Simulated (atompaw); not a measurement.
**A PAW (atompaw) potential for tungsten, from input to tests**

Do these settings give a usable potential? It is generated, then checked for scattering, ghosts and hardness.

The numbers are computed with atompaw 4.2.0.5 (PBE, scalar-relativistic, spin-unpolarised reference atom).

## Step 1: The design

The settings as typed:

```json
{"element": "tungsten (W, Z = 74)", "type": "PAW", "frozen core": "[Xe] 4f14", "valence charge": "6", "reference configuration": "5d4 6s1.75 6p0 (charge +0.25)", "partial waves": "6s (bound); 6s channel at 0.45 Ry; 6p (bound, empty); 6p channel at 1.25 Ry; 5d (bound); 5d channel at 2.6 Ry; 5f channel at 0.05 Ry", "local potential": "bessel scheme, radius 2.05 bohr", "core correction": "smooth core density matched at 2.45 bohr", "augmentation charge": "besselshape compensation charge, radius 2.80 bohr; PAW radius 3.00 bohr; waves and projectors: bloechl"}
```

## Step 2: Generation

The input, W.input:

```
W 74
GGA-PBE scalarrelativistic loggrid 2001 logderivrange -3 5 201
6 6 5 4 0 0
6 0 1.75
6 1 0
5 2 4
0 0 0
c
c
c
c
c
v
c
c
c
c
v
c
c
v
c
3
3.00 2.80 2.05 2.45
y
0.45
n
y
1.25
n
y
2.6
n
y
0.05
n
bloechl besselshape
bessel
PWSCFOUT
UPFDX 0.0125d0 UPFXMIN -7.d0 UPFZMESH 74.d0
END
```

On the command line:

```sh
$ atompaw < W.input > W.log
```

The output, the file W (summary file):

```text
 Completed calculations for W (AE)

 Exchange-correlation type: GGA, Perdew-Burke-Ernzerhof

 Radial integration grid is logarithmic 
 r0 =   9.2376146E-05 h =   6.8358348E-03   n =      2001 rmax =   8.0000000E+01

 Scalar relativistic calculation

 AEatom converged in  31 iterations
   nz     =  74.00
   delta  =       1.007134921904E-14

 All Electron Orbital energies:         
  n  l      occupancy      energy
  1  0      2.0000000E+00 -5.1081627E+03
  2  0      2.0000000E+00 -8.8175372E+02
  3  0      2.0000000E+00 -2.0317330E+02
  4  0      2.0000000E+00 -4.2016975E+01
  5  0      2.0000000E+00 -5.9408129E+00
  6  0      1.7500000E+00 -5.3358349E-01
  2  1      6.0000000E+00 -7.7106609E+02
  3  1      6.0000000E+00 -1.7040036E+02
  4  1      6.0000000E+00 -3.1269078E+01
  5  1      6.0000000E+00 -3.3049341E+00
  6  1      0.0000000E+00 -1.9344184E-01
  3  2      1.0000000E+01 -1.3273351E+02
  4  2      1.0000000E+01 -1.7653104E+01
  5  2      4.0000000E+00 -4.5522214E-01
  4  3      1.4000000E+01 -2.5694620E+00

 Total energy
   Total                    :   -32284.90844084687342

 ---
 Completed calculations for W (SC)

 Exchange-correlation type: GGA, Perdew-Burke-Ernzerhof

 Radial integration grid is logarithmic 
 r0 =   9.2376146E-05 h =   6.8358348E-03   n =      2001 rmax =   8.0000000E+01

 Scalar relativistic calculation

 SCatom converged in   2 iterations
   nz     =  74.00
   delta  =       6.089163574228E-17

 Valence Electron Orbital energies:         
  n  l      occupancy      energy
   6  0      1.7500000E+00 -5.3358349E-01
   6  1      0.0000000E+00 -1.9344184E-01
   5  2      4.0000000E+00 -4.5522214E-01

 Total energy
   Total                    :   -32284.90844083739285
   Valence                  :     -654.22907092946889

 PAW parameters: 
       lmax =            3
         rc =    3.0065594024247702     
        irc =         1521
   rc_shape =    2.8078971211369610     
    rc_vloc =    2.0502777903466405     
    rc_core =    2.4658841482871070     
   Vloc: truncated form - Vps(r)=A.sin(qr)/r for r<rc
   Projector type: Bloechl + Gram-Schmidt ortho.
   Bessel compensation charge shape zeroed at   2.8079E+00

 Number of basis functions     7
 No.   n  nodes  l      Energy         Cp coeff         Occ
  1    6    5    0   -0.5335835E+00 -0.6209638E+01  0.1750000E+01
  2  999    6    0    0.4500000E+00  0.1153136E+01  0.0000000E+00
  3    6    4    1   -0.1934418E+00 -0.8777026E+01  0.0000000E+00
  4  999    5    1    0.1250000E+01  0.4187266E+01  0.0000000E+00
  5    5    2    2   -0.4552221E+00  0.3656027E+01  0.4000000E+01
  6  999    3    2    0.2600000E+01  0.5420108E+01  0.0000000E+00
  7  999    1    3    0.5000000E-01  0.3572757E+00  0.0000000E+00

 Eigenvalues of overlap operator (in the basis of projectors):
    1        5.11277455E-03
    2        3.67530704E-02
    3        6.65962511E-01
    4        1.18955753E+00
    5        3.68324287E+00
    6        8.41430008E+00
    7        1.19466737E+01

 Orbital leakage outside PAW augmentation regions
   orb  is_core?  %out_of_sphere
   1 0    T           0.00
   2 0    T           0.00
   3 0    T           0.00
   4 0    T           0.00
   5 0    T           0.02
   6 0    F          48.55
   2 1    T           0.00
   3 1    T           0.00
   4 1    T           0.00
   5 1    T           0.23
   6 1    F          81.25
   3 2    T          -0.00
   4 2    T           0.00
   5 2    F          14.02
   4 3    T           0.01

 Summary of PAW energies
   Total valence energy     :   -654.22907445718067
   Smooth energy            :      9.94525371450682
   One center               :   -664.17432817168753
   Smooth kinetic           :      8.02622880420671
   Vloc energy              :      0.30095613617461
   Smooth exch-corr         :     -4.11900526886140
   One-center xc            :   -641.15814949664366
```

Run time: 5.3 s. Hardware: 1 thread of Intel Xeon 6975P-C, shared host.

Partial waves on a coarse radial grid (AE all-electron, PS pseudo):

| r (bohr) | 5d AE | 5d PS |
| --- | --- | --- |
| 0.115 | 0.2167 | 0.0009 |
| 0.231 | -0.0640 | 0.0075 |
| 0.346 | -0.3106 | 0.0241 |
| 0.462 | -0.2838 | 0.0544 |
| 0.577 | -0.1043 | 0.0987 |
| 0.692 | 0.1124 | 0.1563 |
| 0.808 | 0.3118 | 0.2250 |
| 0.923 | 0.4704 | 0.2995 |
| 1.038 | 0.5874 | 0.3755 |
| 1.154 | 0.6676 | 0.4487 |
| 1.269 | 0.7162 | 0.5138 |
| 1.385 | 0.7409 | 0.5683 |
| 1.500 | 0.7473 | 0.6094 |
| 1.615 | 0.7405 | 0.6368 |
| 1.731 | 0.7242 | 0.6508 |
| 1.846 | 0.7017 | 0.6526 |
| 1.962 | 0.6748 | 0.6439 |
| 2.077 | 0.6456 | 0.6272 |
| 2.192 | 0.6151 | 0.6048 |
| 2.308 | 0.5838 | 0.5786 |
| 2.423 | 0.5528 | 0.5504 |
| 2.538 | 0.5223 | 0.5214 |
| 2.654 | 0.4923 | 0.4920 |
| 2.769 | 0.4635 | 0.4635 |
| 2.885 | 0.4355 | 0.4355 |
| 3.000 | 0.4090 | 0.4090 |

## Step 3: Scattering by logarithmic derivatives

Taken from the files of the generation run. The phase is arctan(r·u′/u) with u = r·R, unwrapped, with energies in Ry. A pole is an energy at which the radial function vanishes at the test radius. The pseudo phase is shifted by a multiple of π to meet the all-electron one at the reference energy. Levels narrower than the energy grid can be missing from the poles. Where the grid stepped over a known ghost or core level, its pole and its step of π were put in at the level's energy. The last column is the largest difference on the grid between −1 and +1 Ry.

| channel | radius (bohr) | reference (Ry) | poles AE | poles PS | window around the reference with phases within 0.05 rad (Ry) | largest difference near zero (rad) |
| --- | --- | --- | --- | --- | --- | --- |
| s | 3.01 | -0.53 | 0.90 | -0.69, 0.90 | -0.7 to 2.9 | 3.132 |
| p | 3.01 | -0.19 | 2.19 | -0.66, 2.21 | -0.6 to 4.1 | 3.125 |
| d | 3.01 | -0.46 | -0.13, 4.50 | -0.13, 4.53 | the whole range | 0.002 |
| f | 3.01 | 0.05 | -2.58, 2.81 | 2.94 | -2.6 to 3.7 | 0.003 |

Phases (rad) along the scan:

| E (Ry) | s AE | s PS | d AE | d PS |
| --- | --- | --- | --- | --- |
| -3.00 | 1.335 | 4.474 | 1.369 | 1.370 |
| -2.52 | 1.300 | 4.439 | 1.348 | 1.348 |
| -2.04 | 1.243 | 4.382 | 1.316 | 1.316 |
| -1.56 | 1.136 | 4.273 | 1.261 | 1.262 |
| -1.08 | 0.848 | 3.983 | 1.129 | 1.129 |
| -0.60 | -0.301 | -0.301 | -0.051 | -0.050 |
| -0.12 | -1.223 | -1.223 | -1.576 | -1.576 |
| 0.36 | -1.458 | -1.458 | -1.763 | -1.762 |
| 0.84 | -1.562 | -1.561 | -1.909 | -1.908 |
| 1.32 | -1.629 | -1.627 | -2.180 | -2.177 |
| 1.80 | -1.687 | -1.683 | -3.057 | -3.052 |
| 2.28 | -1.753 | -1.741 | -4.120 | -4.119 |
| 2.76 | -1.848 | -1.815 | -4.441 | -4.441 |
| 3.24 | -2.038 | -1.933 | -4.569 | -4.568 |
| 3.72 | -2.632 | -2.180 | -4.639 | -4.639 |
| 4.20 | -3.884 | -2.864 | -4.688 | -4.686 |
| 4.68 | -4.343 | -3.864 | -4.726 | -4.723 |

## Step 4: Cutoff and ghost test in a Bessel basis

A separate test, outside the generator: the pseudo-atom's Hamiltonian at the reference potential is diagonalised in spherical Bessel functions j_l(qr) that vanish at 20 bohr, with q² up to the cutoff.

All-electron valence levels (Ry): 6s -0.5336, 6p -0.1934, 5d -0.4552. The lowest levels of each channel (Ry) by cutoff; the last column sums, over occupied levels, occupation times the distance from the level at 400 Ry. A positive value at high cutoff is not a bound level.

```csv
cutoff (Ry),s #1,s #2,p #1,p #2,d #1,f #1,Σ f·Δε (mRy)
8,-0.5336,-0.0521,-0.1934,0.0046,-0.3849,0.0707,281.1
10,-0.5336,-0.0522,-0.1934,0.0046,-0.4224,0.0707,131.2
12,-0.5336,-0.0702,-0.1934,0.0046,-0.4419,0.0707,53.5
15,-0.5336,-0.4727,-0.1934,0.0045,-0.4506,0.0707,18.4
18,-0.6639,-0.5336,-0.2094,-0.1934,-0.4546,0.0707,2.7
21,-0.6841,-0.5336,-0.4892,-0.1934,-0.4551,0.0707,0.6
25,-0.6884,-0.5336,-0.6173,-0.1934,-0.4552,0.0707,0.2
30,-0.6897,-0.5336,-0.6392,-0.1934,-0.4552,0.0707,0.0
400,-0.6899,-0.5336,-0.6435,-0.1934,-0.4552,0.0707,0.0
```

The sum stays within 10 mRy from 18 Ry and within 1 mRy from 21 Ry. The sum leaves out empty levels, which can need more. Ghost test: ghost states, bound below the all-electron valence or empty levels of the same l: s at -9.4 eV, p at -8.8 eV.

## Step 5: Summary of results

| quantity | value |
| --- | --- |
| cutoffs for 10 and 1 mRy, occupied levels | 18 Ry and 21 Ry |
| bound ghosts | s at -9.39 eV, p at -8.75 eV |
| largest phase difference near zero energy, channels read | 3.132 rad |
| lowest eigenvalue of the overlap (Bessel basis) | 0.013 (s) |
| share of valence orbitals outside the PAW sphere | 6s 49 %, 6p 81 %, 5d 14 % |
| UPF file | written |

A bound ghost (s, p) makes it unfit for use: electrons can fall into a state that the atom doesn't have. It counts as soft on the atom at that tolerance, with 18 Ry needed at the looser tolerance. The slowest occupied level is 5d: taken alone it needs 18 Ry to come within 1 mRy, against 6 Ry or less for 6s. Near zero energy the largest phase difference among the channels read is 3.13 rad, in the s channel. A step near π is an extra or missing state, not a misfit of shape. The pseudo curves have poles with no partner nearby in the atom's: s at -0.69 Ry, p at -0.66 Ry. All of this concerns the isolated atom, not yet a solid.
